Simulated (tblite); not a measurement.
# C3H4N2 (SMILES CN=C=C=N) at GFN1-xTB

What is the electronic atomisation energy of C3H4N2 at GFN1-xTB? Input form: a Python script.

Program for the calculation: tblite 0.8.0.

19 further runs of the same task are left out: 19 set aside as unsound or not needed.

## Step 1: The structure to begin with

C3H4N2 has 9 atoms, charge 0, and is taken as a singlet. As SMILES, `CN=C=C=N`. Geometry: optimised at GFN1-xTB.

Bond lengths: C1–N2 1.450 Å, N2–C3 1.248 Å, C3–C4 1.289 Å, C4–N5 1.242 Å, C1–H6 1.090 Å, C1–H7 1.090 Å, C1–H8 1.093 Å, N5–H9 1.020 Å. Angles: C1–N2–C3 120.4°, N2–C3–C4 150.2°, C3–C4–N5 151.7°, N2–C1–H6 107.6°, N2–C1–H7 107.7°, N2–C1–H8 112.3°, C4–N5–H9 116.6°, H6–C1–H7 108.6°, H6–C1–H8 110.2°, H7–C1–H8 110.3°.

## Step 2: Vibrational wavenumbers at GFN1-xTB

input.xyz reads:

```xyz
9

C      0.472765    -1.661922    -0.624662
N      0.218054    -0.755000     0.477591
C     -0.119214     0.426196     0.258275
C     -0.451954     1.593555     0.691586
N     -0.789879     2.773551     0.503991
H     -0.221000    -2.497891    -0.531950
H      1.489157    -2.040652    -0.514979
H      0.352371    -1.177577    -1.596806
H     -0.950291     3.339731     1.336954
```

job.py reads:

```python
import json
import numpy as np
from tblite.interface import Calculator
from tblite.interface import symbols_to_numbers
from ase.data import atomic_masses

symbols = list(map(str, np.loadtxt("input.xyz", skiprows=2, usecols=0, dtype=str, ndmin=1)))
numbers = np.array(symbols_to_numbers(symbols))
positions = np.loadtxt("input.xyz", skiprows=2, usecols=(1, 2, 3), ndmin=2) / 0.529177210903

xtb = Calculator("GFN1-xTB", numbers, positions, charge=0, uhf=0)
xtb.set("verbosity", 0)
xtb.set("accuracy", 0.01)
result = xtb.singlepoint()
h = 0.005  # bohr
n = positions.size
H, D = np.zeros((n, n)), np.zeros((n, 3))
for a in range(n):
    g, d = [], []
    for sign in (1, -1):
        x = positions.ravel().copy()
        x[a] += sign * h
        xtb.update(x.reshape(-1, 3))
        y = xtb.singlepoint()
        g.append(y.get('gradient').ravel())
        d.append(y.get('dipole'))
    H[a], D[a] = (g[0] - g[1]) / (2 * h), (d[0] - d[1]) / (2 * h)
mass = np.repeat(atomic_masses[numbers], 3)
H = (H + H.T) / 2 / np.sqrt(np.outer(mass, mass))
# project out translations and rotations
com = positions - atomic_masses[numbers] @ positions / atomic_masses[numbers].sum()
T = [np.tile(v, len(numbers)) for v in np.eye(3)] + [np.cross(com, v).ravel() for v in np.eye(3)]
U, sv, _ = np.linalg.svd((np.array(T) * np.sqrt(mass)).T)
Q = U[:, (sv > 1e-3 * sv.max()).sum():]
w, V = np.linalg.eigh(Q.T @ H @ Q)
freq = np.sign(w) * np.sqrt(np.abs(w)) * 5140.487
inten = (((Q @ V).T / np.sqrt(mass)) @ D) ** 2
inten = inten.sum(axis=1) * 974.88
print(f"E = {result.get('energy'):.8f} Eh, max gradient {np.abs(result.get('gradient')).max():.2e} Eh/bohr")
print("mode   frequency/cm^-1   IR/(km/mol)")
for i, (v, s) in enumerate(zip(freq, inten), 1):
    print(f"{i:4d} {v:14.2f} {s:14.3f}")
zpe = freq[freq > 0].sum() / 2 / 219474.63
print(f"imaginary modes: {(freq < -10).sum()}, zero-point energy {zpe:.6f} Eh = {zpe * 627.5095:.4f} kcal/mol")
out = {k: np.asarray(result.get(k)).tolist() for k in ("energy", "gradient", "charges", "dipole", "orbital-energies", "orbital-occupations")}
out.update(symbols=symbols, positions=(positions * 0.529177210903).tolist(), frequencies=freq.tolist(), intensities=inten.tolist(), zpe=zpe)
json.dump(out, open("results.json", "w"))
```

Run with:

```sh
$ python job.py
```

Standard output:

```text
E = -14.77526509 Eh, max gradient 2.99e-05 Eh/bohr
mode   frequency/cm^-1   IR/(km/mol)
   1         103.91          1.182
   2         163.32          7.009
   3         205.76          0.067
   4         328.52          1.750
   5         443.22         28.263
   6         460.40         22.289
   7         721.23        112.531
   8         872.83        124.281
   9        1044.40        148.345
  10        1066.62          0.276
  11        1105.40         47.740
  12        1182.96         62.999
  13        1357.15          4.130
  14        1444.52          9.251
  15        1449.36         12.573
  16        1711.06        249.963
  17        2102.21         70.703
  18        3005.12         19.797
  19        3059.50         11.902
  20        3073.00          7.161
  21        3382.10          4.021
imaginary modes: 0, zero-point energy 0.064432 Eh = 40.4320 kcal/mol
```

It took 0.99 s on 1 thread of Intel Xeon at 2.50GHz (Skylake/Cascade Lake), shared host.

## Step 3: The C atom: the energy at GFN1-xTB

job.py reads:

```python
import json
import numpy as np
from tblite.interface import Calculator

symbols = ["C"]
numbers = np.array([6])
positions = np.array([
    [0.000000, 0.000000, 0.000000],
]) / 0.52917721  # angstrom to bohr

tb = Calculator("GFN1-xTB", numbers, positions, charge=0, uhf=2)
tb.set("verbosity", 0)
tb.set("accuracy", 0.1)
tb.add("spin-polarization", 1.0)
sp = tb.singlepoint()

print(f"Energy: {sp.get('energy') * 627.5095:.8f} kcal/mol")
eps = np.atleast_2d(sp.get("orbital-energies")) * 27.211386
occ = np.atleast_2d(sp.get("orbital-occupations"))
filled = occ.sum(axis=0) if eps.shape[0] == 1 else occ[0]
homo = np.nonzero(filled > 0.5)[0].max()
print(f"HOMO {eps[0, homo]:.4f} eV")
if homo + 1 < eps.shape[1]:
    print(f"LUMO {eps[0, homo + 1]:.4f} eV, gap {eps[0, homo + 1] - eps[0, homo]:.4f} eV")
mu = sp.get("dipole") * 2.541746
print(f"dipole: {np.linalg.norm(mu):.4f} D, components " + " ".join(f"{c:.4f}" for c in mu))
q = sp.get("charges")
print("Charges:", " ".join(f"{s}{i + 1}={c:+.4f}" for i, (s, c) in enumerate(zip(symbols, q))))
out = {k: np.asarray(sp.get(k)).tolist() for k in ("energy", "gradient", "charges", "dipole", "orbital-energies", "orbital-occupations")}
out.update(symbols=symbols, positions=(positions * 0.529177210903).tolist())
json.dump(out, open("results.json", "w"))
```

Run the same way, it converges to -1.78467 Eh (log not shown).

## Step 4: The H atom: the energy at GFN1-xTB

geom.xyz reads:

```xyz
1
start geometry
H      0.000000     0.000000     0.000000
```

script.py reads:

```python
import json
import numpy as np
from tblite.interface import Calculator
from tblite.interface import symbols_to_numbers

symbols = list(map(str, np.loadtxt("geom.xyz", skiprows=2, usecols=0, dtype=str, ndmin=1)))
numbers = np.array(symbols_to_numbers(symbols))
positions = np.loadtxt("geom.xyz", skiprows=2, usecols=(1, 2, 3), ndmin=2) / 0.529177210903

calculator = Calculator("GFN1-xTB", numbers, positions, charge=0, uhf=1)
calculator.set("accuracy", 0.1)
calculator.add("spin-polarization", 1.0)
res = calculator.singlepoint()

print(f"E(total): {res.get('energy') * 2625.4996:.8f} kJ/mol")
eps = np.atleast_2d(res.get("orbital-energies")) * 27.211386
occ = np.atleast_2d(res.get("orbital-occupations"))
filled = occ.sum(axis=0) if eps.shape[0] == 1 else occ[0]
homo = np.nonzero(filled > 0.5)[0].max()
print(f"HOMO {eps[0, homo]:.4f} eV")
if homo + 1 < eps.shape[1]:
    print(f"LUMO {eps[0, homo + 1]:.4f} eV, gap {eps[0, homo + 1] - eps[0, homo]:.4f} eV")
mu = res.get("dipole") * 2.541746
print(f"dipole: {np.linalg.norm(mu):.4f} D, components " + " ".join(f"{c:.4f}" for c in mu))
q = res.get("charges")
print("Charges:", " ".join(f"{s}{i + 1}={c:+.4f}" for i, (s, c) in enumerate(zip(symbols, q))))
out = {k: np.asarray(res.get(k)).tolist() for k in ("energy", "gradient", "charges", "dipole", "orbital-energies", "orbital-occupations")}
out.update(symbols=symbols, positions=(positions * 0.529177210903).tolist())
json.dump(out, open("results.json", "w"))
```

Run with:

```sh
$ python script.py
```

Standard output:

```text
------------------------------------------------------------
  cycle        total energy    energy error   density error
------------------------------------------------------------
      1    -0.4372419744618  -4.3724197E-01   5.0000000E-01
      2    -0.4372419744618   0.0000000E+00   3.0000000E-01
      3    -0.4372419744618   0.0000000E+00   1.7998200E-05
      4    -0.4372419744618   0.0000000E+00   1.4044321E-14
------------------------------------------------------------

 total:                                   0.001 sec
E(total): -1147.97862905 kJ/mol
HOMO -12.8725 eV
LUMO -4.1209 eV, gap 8.7516 eV
dipole: 0.0000 D, components 0.0000 0.0000 0.0000
Charges: H1=+0.0000
```

Wall time 0.31 s (1 thread of Intel Xeon at 2.50GHz (Skylake/Cascade Lake), shared host).

## Step 5: The N atom: a single-point energy at GFN1-xTB

calc.py reads:

```python
import json
import numpy as np
from tblite.interface import Calculator

symbols = ["N"]
numbers = np.array([7])
positions = np.array([
    [0.000000, 0.000000, 0.000000],
]) / 0.52917721

xtb = Calculator("GFN1-xTB", numbers, positions, charge=0, uhf=3)
xtb.set("accuracy", 0.1)
xtb.add("spin-polarization", 1.0)
res = xtb.singlepoint()

print(f"Total energy: {res.get('energy'):.8f} Eh")
eps = np.atleast_2d(res.get("orbital-energies")) * 27.211386
occ = np.atleast_2d(res.get("orbital-occupations"))
filled = occ.sum(axis=0) if eps.shape[0] == 1 else occ[0]
homo = np.nonzero(filled > 0.5)[0].max()
print("  MO   occupation   energy/eV")
for i in range(max(0, homo - 4), min(eps.shape[1], homo + 5)):
    print(f"{i + 1:4d} {filled[i]:10.4f} {eps[0, i]:12.4f}")
mu = res.get("dipole") * 2.541746
print(f"Dipole moment: {np.linalg.norm(mu):.4f} D, components " + " ".join(f"{c:.4f}" for c in mu))
q = res.get("charges")
print("Charges:", " ".join(f"{s}{i + 1}={c:+.4f}" for i, (s, c) in enumerate(zip(symbols, q))))
out = {k: np.asarray(res.get(k)).tolist() for k in ("energy", "gradient", "charges", "dipole", "orbital-energies", "orbital-occupations")}
out.update(symbols=symbols, positions=(positions * 0.529177210903).tolist())
json.dump(out, open("results.json", "w"))
```

Run with:

```sh
$ python calc.py
```

Standard output:

```text
------------------------------------------------------------
  cycle        total energy    energy error   density error
------------------------------------------------------------
      1     -3.009782917047  -3.0097829E+00   1.5000000E+00
      2     -3.009782917047   0.0000000E+00   9.0000000E-01
      3     -3.009782917047   0.0000000E+00   5.3994601E-05
      4     -3.009782917047   0.0000000E+00   3.7791992E-13
------------------------------------------------------------

 total:                                   0.001 sec
Total energy: -3.00978292 Eh
  MO   occupation   energy/eV
   1     1.0000     -22.3029
   2     1.0000     -14.9669
   3     1.0000     -14.9669
   4     1.0000     -14.9669
Dipole moment: 0.0000 D, components 0.0000 0.0000 0.0000
Charges: N1=+0.0000
```

It took 0.27 s on 1 thread of Intel Xeon at 2.50GHz (Skylake/Cascade Lake), shared host.

## Step 6: Summary of results

Level: GFN1-xTB.

```
                                     quantity         value
                       molecule: total energy  -14.77527 Eh
                      molecule: dipole moment        0.55 D
                        molecule: HOMO energy     -10.30 eV
                        molecule: LUMO energy      -8.77 eV
                      molecule: HOMO–LUMO gap       1.52 eV
           molecule: largest force on an atom    0.002 eV/Å
         molecule: lowest harmonic wavenumber      104 cm⁻¹
        molecule: highest harmonic wavenumber     3382 cm⁻¹
                  molecule: zero-point energy  169.2 kJ/mol
                         C atom: total energy   -1.78467 Eh
                        C atom: dipole moment        0.00 D
C atom: HOMO energy (as the program lists it)     -11.29 eV
             C atom: largest force on an atom    0.000 eV/Å
                         H atom: total energy   -0.43724 Eh
                        H atom: dipole moment        0.00 D
H atom: HOMO energy (as the program lists it)     -12.87 eV
             H atom: largest force on an atom    0.000 eV/Å
                         N atom: total energy   -3.00978 Eh
                        N atom: dipole moment        0.00 D
N atom: HOMO energy (as the program lists it)     -14.97 eV
             N atom: largest force on an atom    0.000 eV/Å
                electronic atomisation energy     44.973 eV
```

Taking the molecule apart into free atoms costs 44.97 eV (1037 kcal/mol), before zero-point energy and without spin-orbit coupling. Tight-binding and semi-empirical models aren't fitted to free atoms, so this value can be far from the true one. All 21 modes (molecule) are real, so the shape is a minimum at this level.
